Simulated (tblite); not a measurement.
# C2H6SSi (SMILES C[SiH2]C=S) at GFN1-xTB

What is the vertical ionisation energy of C2H6SSi at GFN1-xTB? 

Program for the calculation: tblite 0.8.0.

22 further runs of the same task are left out: 22 set aside as unsound or not needed.

## Step 1: The structure to begin with

The species is C2H6SSi (10 atoms), meant as a singlet with charge 0. SMILES: `C[SiH2]C=S`. The shape is that of a GFN2-xTB optimisation. This is one conformer, not always the lowest.

Bond lengths: C1–Si2 1.896 Å, Si2–C3 1.900 Å, C3–S4 1.621 Å, C1–H5 1.087 Å, C1–H6 1.086 Å, C1–H7 1.087 Å, Si2–H8 1.466 Å, Si2–H9 1.463 Å, C3–H10 1.087 Å. Some angles: C1–Si2–C3 106.9°, Si2–C3–S4 123.1°, C1–Si2–H8 112.2°, C1–Si2–H9 111.3°, C3–Si2–H8 106.7°, C3–Si2–H9 107.8°, Si2–C1–H5 111.6°, Si2–C1–H6 111.0°, Si2–C1–H7 110.8°, Si2–C3–H10 120.0°.

## Step 2: Energy and forces at GFN1-xTB

Contents of calc.py:

```python
import json
import numpy as np
from tblite.interface import Calculator
from tblite.interface import symbols_to_numbers

geometry = """
C     -1.417120     0.183970    -0.144160
Si     0.214460    -0.149970     0.762090
C      1.578110    -0.213810    -0.558820
S      2.068250     1.089560    -1.388310
H     -1.647620    -0.604150    -0.856660
H     -2.244770     0.250370     0.555730
H     -1.367880     1.120690    -0.693690
H      0.216840    -1.452940     1.434630
H      0.540260     0.935150     1.688290
H      2.059470    -1.158870    -0.799100
"""
lines = [l.split() for l in geometry.strip().splitlines()]
symbols = [l[0] for l in lines]
numbers = np.array(symbols_to_numbers(symbols))
positions = np.array([l[1:4] for l in lines], float) / 0.529177210903

calc = Calculator("GFN1-xTB", numbers, positions, charge=0, uhf=0)
calc.set("accuracy", 0.1)
calc.add("spin-polarization", 1.0)
sp = calc.singlepoint()

print(f"total energy: {sp.get('energy'):.8f} Eh")
eps = np.atleast_2d(sp.get("orbital-energies")) * 27.211386
occ = np.atleast_2d(sp.get("orbital-occupations"))
filled = occ.sum(axis=0) if eps.shape[0] == 1 else occ[0]
homo = np.nonzero(filled > 0.5)[0].max()
print("  MO   occupation   energy/eV")
for i in range(max(0, homo - 4), min(eps.shape[1], homo + 5)):
    print(f"{i + 1:4d} {filled[i]:10.4f} {eps[0, i]:12.4f}")
mu = sp.get("dipole") * 2.541746
print(f"|mu|: {np.linalg.norm(mu):.4f} D, components " + " ".join(f"{c:.4f}" for c in mu))
q = sp.get("charges")
g = sp.get("gradient")
print("atom     charge      dE/dx        dE/dy        dE/dz   (Eh/bohr)")
for i, s in enumerate(symbols):
    print(f"{s:<2}{i + 1:<3} {q[i]:9.4f} {g[i, 0]:12.7f} {g[i, 1]:12.7f} {g[i, 2]:12.7f}")
print(f"gradient norm {np.linalg.norm(g):.6f} Eh/bohr")
out = {k: np.asarray(sp.get(k)).tolist() for k in ("energy", "gradient", "charges", "dipole", "orbital-energies", "orbital-occupations")}
out.update(symbols=symbols, positions=(positions * 0.529177210903).tolist())
json.dump(out, open("results.json", "w"))
```

Run with:

```
python calc.py
```

Output:

```text
------------------------------------------------------------
  cycle        total energy    energy error   density error
------------------------------------------------------------
      1     -12.89860894024  -1.3031824E+01   3.3509659E-01
      2     -12.89919811483  -5.8917459E-04   2.5075092E-01
      3     -12.90714837676  -7.9502619E-03   1.3952702E-01
      4     -12.95247703599  -4.5328659E-02   8.1753727E-03
      5     -12.95259441585  -1.1737987E-04   1.7924809E-03
      6     -12.95261137588  -1.6960031E-05   7.9627806E-04
      7     -12.95261275303  -1.3771464E-06   1.5777787E-04
      8     -12.95261285974  -1.0671201E-07   1.8780502E-05
      9     -12.95261285996  -2.1662849E-10   9.8827584E-06
     10     -12.95261286020  -2.3540814E-10   1.0755949E-06
------------------------------------------------------------

 total:                                   0.022 sec
total energy: -12.95261286 Eh
  MO   occupation   energy/eV
   8     1.0000     -12.9316
   9     1.0000     -12.8019
  10     1.0000     -12.6558
  11     1.0000     -12.1950
  12     1.0000     -10.3632
  13     0.0000      -8.9234
  14     0.0000      -5.0642
  15     0.0000      -4.8379
  16     0.0000      -4.0038
|mu|: 1.6437 D, components -1.2900 -0.9988 0.2001
atom     charge      dE/dx        dE/dy        dE/dz   (Eh/bohr)
C 1     -0.1939   -0.0097472    0.0027952   -0.0081649
Si2      0.2257   -0.0083114   -0.0028218    0.0038177
C 3      0.0190    0.0065138    0.0144256   -0.0130167
S 4     -0.1218   -0.0017621   -0.0162093    0.0061514
H 5      0.0574    0.0034931    0.0024733    0.0040541
H 6      0.0578    0.0070253   -0.0011021   -0.0010409
H 7      0.0611    0.0022736   -0.0043782    0.0035281
H 8     -0.0702    0.0017098   -0.0044963    0.0000345
H 9     -0.0626    0.0021893    0.0035844    0.0019035
H 10     0.0276   -0.0033844    0.0057292    0.0027330
gradient norm 0.034700 Eh/bohr
```

Run time: 0.39 s. Hardware: 1 thread of Intel Xeon at 2.50GHz (Skylake/Cascade Lake), shared host.

## Step 3: The doublet cation, same level

Contents of xtb_job.py:

```python
import json
import numpy as np
from ase import Atoms
from ase.units import Bohr
from tblite.ase import TBLite
from ase.units import kJ, mol as mol_
from ase.units import Debye

system = Atoms(["C", "Si", "C", "S", "H", "H", "H", "H", "H", "H"], positions=Bohr * np.array([
    [-2.677969, 0.347653, -0.272423],
    [0.405271, -0.283402, 1.440141],
    [2.982196, -0.404042, -1.056017],
    [3.908426, 2.058970, -2.623526],
    [-3.113551, -1.141678, -1.618853],
    [-4.242001, 0.473131, 1.050177],
    [-2.584919, 2.117797, -1.310884],
    [0.409768, -2.745659, 2.711058],
    [1.020943, 1.767177, 3.190406],
    [3.891834, -2.189947, -1.510080],
]))
start = system.get_positions()

system.calc = TBLite(
    method="GFN1-xTB",
    charge=1,
    multiplicity=2,
    accuracy=0.1,
    spin_polarization=1.0,
    verbosity=0,
)
print(f"Energy: {system.get_potential_energy() / (kJ / mol_):.6f} kJ/mol")
print(f"Dipole: {np.linalg.norm(system.get_dipole_moment()) / Debye:.4f} D")
for a, q in zip(system, system.get_charges()):
    print(f"{a.symbol}{a.index + 1} {q:+.4f}")
print("Forces (eV/angstrom):")
for a, F in zip(system, system.get_forces()):
    print(f"{a.symbol:<2} {F[0]:11.6f} {F[1]:11.6f} {F[2]:11.6f}")
json.dump(dict(energy=system.get_potential_energy(), forces=system.get_forces().tolist(), dipole=system.get_dipole_moment().tolist(), charges=system.get_charges().tolist(),
               symbols=system.get_chemical_symbols(), start=start.tolist(), final=system.positions.tolist()), open("results.json", "w"))
```

Run with:

```
python xtb_job.py
```

Output:

```text
Energy: -32673.947589 kJ/mol
Dipole: 3.9060 D
C1 -0.1490
Si2 +0.4144
C3 +0.1412
S4 +0.1544
H5 +0.1001
H6 +0.1224
H7 +0.0990
H8 -0.0200
H9 -0.0133
H10 +0.1508
Forces (eV/angstrom):
C     0.566819   -0.160924   -0.102150
Si   -0.789044    0.003501    1.182739
C     0.916438    1.028938   -1.428300
S    -0.319031   -0.681208    0.602412
H    -0.202860   -0.180128   -0.231061
H    -0.223546   -0.018689    0.276739
H    -0.053087    0.286931   -0.186818
H     0.041654    0.133746   -0.081679
H     0.081878   -0.101638   -0.148428
H    -0.019222   -0.310529    0.116546
```

Wall time 0.77 s (1 thread of Intel Xeon at 2.50GHz (Skylake/Cascade Lake), shared host).

## Step 4: Summary of results

Level: GFN1-xTB.

| quantity | value |
| --- | --- |
| singlet C2H6SSi: total energy | -12.95261 Eh |
| singlet C2H6SSi: dipole moment | 1.64 D |
| singlet C2H6SSi: HOMO energy | -10.36 eV |
| singlet C2H6SSi: LUMO energy | -8.92 eV |
| singlet C2H6SSi: HOMO–LUMO gap | 1.44 eV |
| singlet C2H6SSi: largest force on an atom | 1.054 eV/Å |
| doublet cation: total energy | -12.44485 Eh |
| doublet cation: largest force on an atom | 1.985 eV/Å |
| vertical ionisation energy (to the doublet cation) | 13.817 eV |

What this shows: The vertical ionisation energy comes to 13.82 eV (1333 kJ/mol). The largest force (singlet C2H6SSi) is 1.05 eV/Å: the shape isn't a stationary point for this species at this level. No empirical shift is applied, and without it xTB methods put this difference several eV too high. Mulliken charges (singlet C2H6SSi) run from -0.19 on C1 to +0.23 on Si2. Mulliken charges (doublet cation) run from -0.15 on C1 to +0.41 on Si2.
